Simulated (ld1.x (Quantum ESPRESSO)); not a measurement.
# Pseudopotential generation for Yb: PAW, LDA (PZ)

Aim: build the potential from the settings below, then test how well it stands in for the atom: other configurations, scattering, ghost states and the plane-wave cutoff that it needs.

Method: ld1.x (Quantum ESPRESSO) 7.5, LDA (PZ), scalar-relativistic.

1 further run of the same task is left out (set aside as unsound or not needed).

## Step 1: Starting point

Typed settings, in words:

| Item | Value |
| --- | --- |
| element | ytterbium (Yb, Z = 70) |
| type | PAW |
| frozen core | [Kr] 4d10 |
| valence charge | 24 |
| reference configuration | 4f14 5s2 5p6 5d0 6s0.5 6p0 (charge +1.5) |
| partial waves | 5s (bound): rcut 1.55, rcutus 1.70 bohr; 6s (bound): rcut 1.55, rcutus 1.70 bohr; 5p (bound): rcut 1.90, rcutus 2.05 bohr; 6p (bound, empty): rcut 1.90, rcutus 2.05 bohr; 5d (bound, empty): rcut 2.70, rcutus 3.65 bohr; 5d channel at -0.2 Ry: rcut 2.70, rcutus 3.65 bohr; 4f (bound): rcut 0.70, rcutus 0.90 bohr; 4f channel at 2.95 Ry: rcut 0.70, rcutus 0.90 bohr |
| local potential | all-electron potential smoothed inside 1.80 bohr (lloc = -1) |
| core correction | Bessel-smoothed model core inside 0.60 bohr |
| augmentation charge | BESSEL, radius 0.65 bohr |

An earlier all-electron run gives the scale for the radii.

All-electron outer shells of the reference configuration (LDA (PZ), scalar-relativistic, ld1.x):

```
shell  level (eV)  outermost node (bohr)  outermost maximum (bohr)
   4p     -348.22                   0.26                      0.48
   4d     -188.41                   0.24                      0.49
   5s      -65.88                   0.58                      1.07
   5p      -38.32                   0.62                      1.24
   4f      -13.89                      –                      0.49
   6s      -12.48                   1.45                      2.93
   5d      -10.10                   0.70                      1.92
   6p       -8.12                   1.77                      3.82
```

## Step 2: The generation run

Yb.in

```
 &input
   title='Yb', zed=70., rel=1, dft='PZ', iswitch=3,
   config='[Xe] 4f14 5d0 6s0.5 6p0',
   nld=4, rlderiv=3.95, eminld=-7.0, emaxld=5.0, deld=0.02
 /
 &inputp
   pseudotype=3, lpaw=.true., tm=.true., lloc=-1, rcloc=1.80,
   nlcc=.true., new_core_ps=.true., rcore=0.60,
   which_augfun='BESSEL', rmatch_augfun=0.65,
   file_pseudopw='Yb.UPF', file_wfcaegen='ae.wfc', file_wfcncgen='nc.wfc', file_beta='beta', file_chi='chi', file_wfcusgen='us.wfc'
 /
8
5S  1  0   2.00   0.00  1.55  1.70  0.0
6S  2  0   0.50   0.00  1.55  1.70  0.0
5P  2  1   6.00   0.00  1.90  2.05  0.0
6P  3  1   0.00   0.00  1.90  2.05  0.0
5D  3  2   0.00   0.00  2.70  3.65  0.0
5D  3  2   0.00  -0.20  2.70  3.65  0.0
4F  4  3  14.00   0.00  0.70  0.90  0.0
4F  4  3   0.00   2.95  0.70  0.90  0.0
 &test
   configts(1)='4f14 5s2 5p6 5d0 6s0.5 6p0'
 /
```

The run is started by

```sh
$ ld1.x < Yb.in > Yb.out
```

Output in Yb.out (without the banner and most projector matrices):

```text
     Program LD1 v.7.5
     --------------------------- All-electron run ----------------------------

     Yb
     scalar relativistic calculation

     atomic number is 70.00
     dft =PZ   lsd =0 sic =0 latt =0  beta=0.20 tr2=1.0E-14
     Exchange-correlation= PZ
                           (   1   1   0   0   0   0   0)
     mesh =1269 r(mesh) =  99.63413 a.u. xmin = -7.00 dx = 0.01250
     1 Ry =  13.60569312 eV, c = 137.03599908

     n l     nl                  e(Ry)          e(Ha)          e(eV)
     1 0     1S 1( 2.00)     -4498.3119     -2249.1559    -61202.6508
     2 0     2S 1( 2.00)      -762.8583      -381.4292    -10379.2163
     2 1     2P 1( 6.00)      -672.6759      -336.3379     -9152.2213
     3 0     3S 1( 2.00)      -172.5078       -86.2539     -2347.0877
     3 1     3P 1( 6.00)      -145.3272       -72.6636     -1977.2778
     4 0     4S 1( 2.00)       -34.5192       -17.2596      -469.6580
     4 1     4P 1( 6.00)       -25.5939       -12.7970      -348.2229
     3 2     3D 1(10.00)      -112.1804       -56.0902     -1526.2925
     5 0     5S 1( 2.00)        -4.8421        -2.4210       -65.8795
     5 1     5P 1( 6.00)        -2.8166        -1.4083       -38.3219
     4 2     4D 1(10.00)       -13.8480        -6.9240      -188.4113
     4 3     4F 1(14.00)        -1.0212        -0.5106       -13.8947
     5 2     5D 1( 0.00)        -0.7425        -0.3712       -10.1017
     6 0     6S 1( 0.50)        -0.9175        -0.4587       -12.4827
     6 1     6P 1( 0.00)        -0.5971        -0.2985        -8.1239

     final scf error:  2.8E-15 reached in  31 iterations

     Etot =  -28101.454226 Ry,  -14050.727113 Ha, -382339.762503 eV

     Ekin =   30620.768304 Ry,   15310.384152 Ha,  416616.776729 eV
     Encl =  -69142.062354 Ry,  -34571.031177 Ha, -940725.682280 eV
     Eh   =   10987.663002 Ry,    5493.831501 Ha,  149494.770944 eV
     Exc  =    -567.823177 Ry,    -283.911589 Ha,   -7725.627895 eV

     normalization and overlap integrals

     s(1S/1S) =  1.000000  <r> =   0.0197  <r2> =    0.0005  r(max) =   0.0125
     s(2S/2S) =  1.000000  <r> =   0.0834  <r2> =    0.0082  r(max) =   0.0708
     s(2P/2P) =  1.000000  <r> =   0.0742  <r2> =    0.0067  r(max) =   0.0572
     s(3S/3S) =  1.000000  <r> =   0.2169  <r2> =    0.0538  r(max) =   0.1997
     s(3P/3P) =  1.000000  <r> =   0.2164  <r2> =    0.0543  r(max) =   0.1972
     s(4S/4S) =  1.000000  <r> =   0.4882  <r2> =    0.2692  r(max) =   0.4557
     s(4P/4P) =  1.000000  <r> =   0.5186  <r2> =    0.3062  r(max) =   0.4790
     s(3D/3D) =  1.000000  <r> =   0.1962  <r2> =    0.0451  r(max) =   0.1595
     s(5S/5S) =  1.000000  <r> =   1.2071  <r2> =    1.6438  r(max) =   1.0661
     s(5P/5P) =  1.000000  <r> =   1.4452  <r2> =    2.3836  r(max) =   1.2386
     s(4D/4D) =  1.000000  <r> =   0.5604  <r2> =    0.3650  r(max) =   0.4912
     s(4F/4F) =  1.000000  <r> =   0.7829  <r2> =    0.8471  r(max) =   0.4851
     s(5D/5D) =  1.000000  <r> =   2.5686  <r2> =    7.9029  r(max) =   1.9184
     s(6S/6S) =  1.000000  <r> =   3.3494  <r2> =   12.5976  r(max) =   2.9344
     s(6P/6P) =  1.000000  <r> =   4.2826  <r2> =   20.6084  r(max) =   3.8152

     ------------------------ End of All-electron run ------------------------

     --------------------- Generating PAW atomic setup --------------------

      Generating local potential from pseudized AE potential:
      Matching radius rcloc =   1.8000

      Local pseudo, rcloc= 1.780 Estimated cut-off energy=     7.56 Ry

      Computing core charge for nlcc:

       r > 0.61 : true rho core
      Core charge pseudized with two Bessel functions
      Integrated core pseudo-charge :  26.53
      Wfc-us  5S rcutus= 1.693  Estimated cut-off energy=    18.46 Ry
      Wfc-us  6S rcutus= 1.693  Estimated cut-off energy=    35.24 Ry
      Wfc-us  5P rcutus= 2.068  Estimated cut-off energy=    19.54 Ry
      Wfc-us  6P rcutus= 2.068  Estimated cut-off energy=    35.07 Ry
      Wfc-us  5D rcutus= 3.675  Estimated cut-off energy=     8.71 Ry
      Wfc-us  5D rcutus= 3.675  Estimated cut-off energy=    15.33 Ry
      Wfc-us  4F rcutus= 0.906  Estimated cut-off energy=   191.28 Ry
      Wfc-us  4F rcutus= 0.906  Estimated cut-off energy=   249.52 Ry

     Required augmentation: BESSEL   radius:    0.650000
     Suggested rho cutoff for augmentation: 360.62 Ry

     Estimated PAW energy = -993.437293 Ryd

     The PAW screened D coefficients
     7.88831     2.89959     0.00000     0.00000     0.00000     0.00000
     0.00000     0.00000
     2.89959     1.05781     0.00000     0.00000     0.00000     0.00000
     0.00000     0.00000
     0.00000     0.00000     0.65933     0.63036     0.00000     0.00000
     0.00000     0.00000
     0.00000     0.00000     0.63036     0.26432     0.00000     0.00000
     0.00000     0.00000
     0.00000     0.00000     0.00000     0.00000    -0.32879     0.03962
     0.00000     0.00000
     0.00000     0.00000     0.00000     0.00000     0.03962     0.02907
     0.00000     0.00000
     0.00000     0.00000     0.00000     0.00000     0.00000     0.00000
   -11.52597    -6.12937
     0.00000     0.00000     0.00000     0.00000     0.00000     0.00000
    -6.12937    -3.71617

     The PAW descreened D coefficients (US)
    -8.02228    -2.92402     0.00000     0.00000     0.00000     0.00000
     0.00000     0.00000
    -2.92402    -1.14494     0.00000     0.00000     0.00000     0.00000
     0.00000     0.00000
     0.00000     0.00000     0.00346    -1.96356     0.00000     0.00000
     0.00000     0.00000
     0.00000     0.00000    -1.96356    -1.53720     0.00000     0.00000
     0.00000     0.00000
     0.00000     0.00000     0.00000     0.00000    12.34654     1.02903
     0.00000     0.00000
     0.00000     0.00000     0.00000     0.00000     1.02903    -7.43796
     0.00000     0.00000
     0.00000     0.00000     0.00000     0.00000     0.00000     0.00000
    -6.72297    -2.87200
     0.00000     0.00000     0.00000     0.00000     0.00000     0.00000
    -2.87200    -1.49310

     ------------------- End of pseudopotential generation -------------------

     [... the all-electron block is printed once more ...]


     Computing logarithmic derivative in   3.93643
     Computing logarithmic derivative in   3.93643
     Computing the partial wave expansion
     R is outside the sphere for l=    0 j= 0.00
     R is outside the sphere for l=    0 j= 0.00
     R is outside the sphere for l=    1 j= 0.00
     R is outside the sphere for l=    1 j= 0.00
     R is outside the sphere for l=    2 j= 0.00
     R is outside the sphere for l=    2 j= 0.00
     R is outside the sphere for l=    3 j= 0.00
     R is outside the sphere for l=    3 j= 0.00

     ---------------------- Testing the pseudopotential ----------------------

     Yb
     scalar relativistic calculation

     atomic number is 70.00   valence charge is 24.00
     dft = SLA  PZ   NOGX NOGC   lsd =0 sic =0 latt =0  beta=0.20 tr2=1.0E-14
     mesh =1269 r(mesh) =  99.63413 xmin = -7.00 dx = 0.01250

     n l     nl             e AE (Ry)        e PS (Ry)    De AE-PS (Ry)
     4 3     4F   1(14.00)       -1.02124       -1.02115       -0.00009
     1 0     5S   1( 2.00)       -4.84206       -4.84219        0.00014
     2 1     5P   1( 6.00)       -2.81661       -2.81662        0.00001
     3 2     5D   1( 0.00)       -0.74246       -0.74242       -0.00004
     2 0     6S   1( 0.50)       -0.91746       -0.91748        0.00002
     3 1     6P   1( 0.00)       -0.59710       -0.59712        0.00002

     eps = 1.9E-16  iter = 18

     Etot =  -28101.454226 Ry,  -14050.727113 Ha, -382339.762503 eV
     Etotps =  -993.437297 Ry,    -496.718648 Ha,  -13516.402997 eV

     Ekin =     893.958735 Ry,     446.979367 Ha,   12162.928207 eV
     Encl =   -1781.439409 Ry,    -890.719705 Ha,  -24237.717919 eV
     Ehrt =     461.866919 Ry,     230.933459 Ha,    6284.019558 eV
     Ecxc =    -567.823541 Ry,    -283.911770 Ha,   -7725.632843 eV
     (Ecc =    -110.328654 Ry,     -55.164327 Ha,   -1501.097802 eV)

     ---------------------- End of pseudopotential test ----------------------
```

It took 1.7 s on 1 thread, shared host. (Generation and the later configuration tests together.)

All-electron and pseudo partial waves u(r) = r·R(r), from the program's wave files:

| r (bohr) | 5d AE | 5d PS |
| --- | --- | --- |
| 0.182 | 0.0993 | 0.0009 |
| 0.365 | -0.2269 | 0.0069 |
| 0.548 | -0.1807 | 0.0226 |
| 0.730 | 0.0353 | 0.0507 |
| 0.912 | 0.2473 | 0.0924 |
| 1.095 | 0.4096 | 0.1470 |
| 1.277 | 0.5195 | 0.2112 |
| 1.460 | 0.5887 | 0.2813 |
| 1.642 | 0.6269 | 0.3513 |
| 1.825 | 0.6431 | 0.4163 |
| 2.007 | 0.6432 | 0.4709 |
| 2.190 | 0.6320 | 0.5118 |
| 2.372 | 0.6127 | 0.5367 |
| 2.555 | 0.5878 | 0.5454 |
| 2.738 | 0.5592 | 0.5392 |
| 2.920 | 0.5285 | 0.5213 |
| 3.102 | 0.4966 | 0.4952 |
| 3.285 | 0.4642 | 0.4643 |
| 3.468 | 0.4319 | 0.4320 |
| 3.650 | 0.4004 | 0.4004 |
| 3.832 | 0.3698 | 0.3698 |
| 4.015 | 0.3402 | 0.3402 |
| 4.198 | 0.3120 | 0.3120 |
| 4.380 | 0.2854 | 0.2854 |
| 4.562 | 0.2604 | 0.2604 |
| 4.745 | 0.2368 | 0.2368 |

## Step 3: Transferability test

Yb.test.in

```
 &input
   title='Yb', zed=70., rel=1, dft='PZ', iswitch=2,
   config='[Xe] 4f14 5d0 6s0.5 6p0'
 /
 &test
   file_pseudo='Yb.UPF', nconf=10,
   configts(1)='4f14 5s2 5p6 5d0 6s0.5 6p0',
   configts(2)='4f14 5s2 5p6 5d0 6s2 6p0',
   configts(3)='4f14 5s2 5p6 5d0 6s1 6p0',
   configts(4)='4f14 5s2 5p6 5d0 6s0 6p0',
   configts(5)='4f14 5s2 5p6 5d0 6s0 6p2',
   configts(6)='4f12 5s2 5p6 5d0 6s0 6p0',
   configts(7)='4f13 5s2 5p6 5d0 6s2 6p0',
   configts(8)='4f13 5s2 5p6 5d1 6s1 6p0',
   configts(9)='4f14 5s2 5p6 5d0 6s0.5 6p0', lsdts(9)=1,
   configts(10)='4f14 5s2 5p6 5d0 6s1 6p0', lsdts(10)=1
 /
```

The run is started by

```sh
$ ld1.x < Yb.test.in > Yb.test.out
```

Yb.test.out, the pseudopotential blocks:

```text
     ---------------------- Testing the pseudopotential ----------------------

     Yb
     scalar relativistic calculation

     atomic number is 70.00   valence charge is 24.00
     dft =SLA  PZ   NOGX NOGC   lsd =0 sic =0 latt =0  beta=0.20 tr2=1.0E-14
     mesh =1269 r(mesh) =  99.63413 xmin = -7.00 dx = 0.01250

     n l     nl             e AE (Ry)        e PS (Ry)    De AE-PS (Ry)
     4 3     4F   1(14.00)       -1.02124       -1.02115       -0.00009
     1 0     5S   1( 2.00)       -4.84206       -4.84219        0.00014
     2 1     5P   1( 6.00)       -2.81661       -2.81662        0.00001
     3 2     5D   1( 0.00)       -0.74246       -0.74242       -0.00004
     2 0     6S   1( 0.50)       -0.91746       -0.91748        0.00002
     3 1     6P   1( 0.00)       -0.59710       -0.59712        0.00002

     eps = 8.7E-15  iter = 18

     Etot =  -28101.454226 Ry,  -14050.727113 Ha, -382339.762505 eV
     Etotps =  -993.437293 Ry,    -496.718647 Ha,  -13516.402950 eV

     Ekin =     893.958725 Ry,     446.979362 Ha,   12162.928074 eV
     Encl =   -1781.439393 Ry,    -890.719696 Ha,  -24237.717695 eV
     Ehrt =     461.866914 Ry,     230.933457 Ha,    6284.019501 eV
     Ecxc =    -567.823540 Ry,    -283.911770 Ha,   -7725.632831 eV
     (Ecc =    -110.328654 Ry,     -55.164327 Ha,   -1501.097802 eV)

     ---------------------- End of pseudopotential test ----------------------
```

9 tests gave no usable energy difference (4f14 5s2 5p6 5d0 6s2 6p0; 4f14 5s2 5p6 5d0 6s1 6p0; 4f14 5s2 5p6 5d0 6s0 6p0; 4f14 5s2 5p6 5d0 6s0 6p2; others); the test run stopped with "negative rho".

## Step 4: Does it scatter like the atom?

Taken from the files of the generation run. The phase is arctan(r·u′/u) with u = r·R, unwrapped, with energies in Ry. A pole is an energy at which the radial function vanishes at the test radius. The pseudo phase is shifted by a multiple of π to meet the all-electron one at the reference energy. Levels narrower than the energy grid can be missing from the poles. Left out: p, d, where the overlap operator is not positive , so their phases aren't trusted. The last column is the largest difference on the grid between −1 and +1 Ry.

| channel | radius (bohr) | reference (Ry) | poles AE | poles PS | window around the reference with phases within 0.05 rad (Ry) | largest difference near zero (rad) |
| --- | --- | --- | --- | --- | --- | --- |
| s | 3.94 | -0.92 | -0.35, 3.38 | -0.35, 3.08 | below 1.0 | 0.012 |
| f | 3.94 | -1.02 | -1.01, 1.27, 4.38 | -1.01, 1.27, 4.38 | the whole range | 0.001 |

Phases (rad) along the scan:

```csv
E (Ry),s AE,s PS,f AE,f PS
-7.00,1.466,1.466,1.474,1.474
-6.48,1.462,1.462,1.470,1.470
-5.96,1.456,1.456,1.465,1.465
-5.44,1.449,1.449,1.460,1.460
-4.92,1.439,1.439,1.454,1.454
-4.40,1.431,1.431,1.447,1.447
-3.88,1.419,1.419,1.439,1.439
-3.36,1.401,1.401,1.429,1.429
-2.84,1.376,1.376,1.415,1.415
-2.32,1.335,1.335,1.398,1.398
-1.80,1.247,1.247,1.373,1.373
-1.28,0.852,0.852,1.331,1.331
-0.76,-1.298,-1.298,-1.872,-1.872
-0.24,-1.606,-1.606,-2.074,-2.074
0.28,-1.738,-1.740,-3.423,-3.422
0.80,-1.955,-1.967,-4.529,-4.529
1.32,-3.254,-3.422,-4.727,-4.727
1.84,-4.408,-4.445,-4.861,-4.861
2.36,-4.591,-4.613,-5.197,-5.197
2.88,-4.666,-4.689,-7.316,-7.316
3.40,-4.714,-4.748,-7.705,-7.705
3.92,-4.754,-4.828,-7.803,-7.803
4.44,-4.800,-5.212,-7.860,-7.860
4.96,-4.870,-7.642,-7.910,-7.909
```

## Step 5: Plane-wave convergence, by spherical Bessel functions

A separate test, outside the generator: the pseudo-atom's Hamiltonian at the reference potential is diagonalised in spherical Bessel functions j_l(qr) that vanish at 20 bohr, with q² up to the cutoff.

No cutoffs are read. The overlap operator is not positive in p, d (lowest eigenvalue -12.926), so the test is not defined there. The ghost test is not conclusive.

## Step 6: Outcome

| quantity | value |
| --- | --- |
| cutoffs | not determined |
| bound ghosts | not determined |
| configuration tests | no usable energy difference |
| largest phase difference near zero energy, channels read | 0.012 rad |
| lowest eigenvalue of the overlap (Bessel basis) | -12.926 (d) |

The overlap operator is not positive definite in p, d, so a plane-wave run would break down once the basis is large enough. The test run broke off, so later configurations gave nothing; no test gave an energy difference. No cutoffs are read. Ghosts could not be judged. Near zero energy the phases of the channels with partial waves that could be evaluated agree within 0.012 rad.
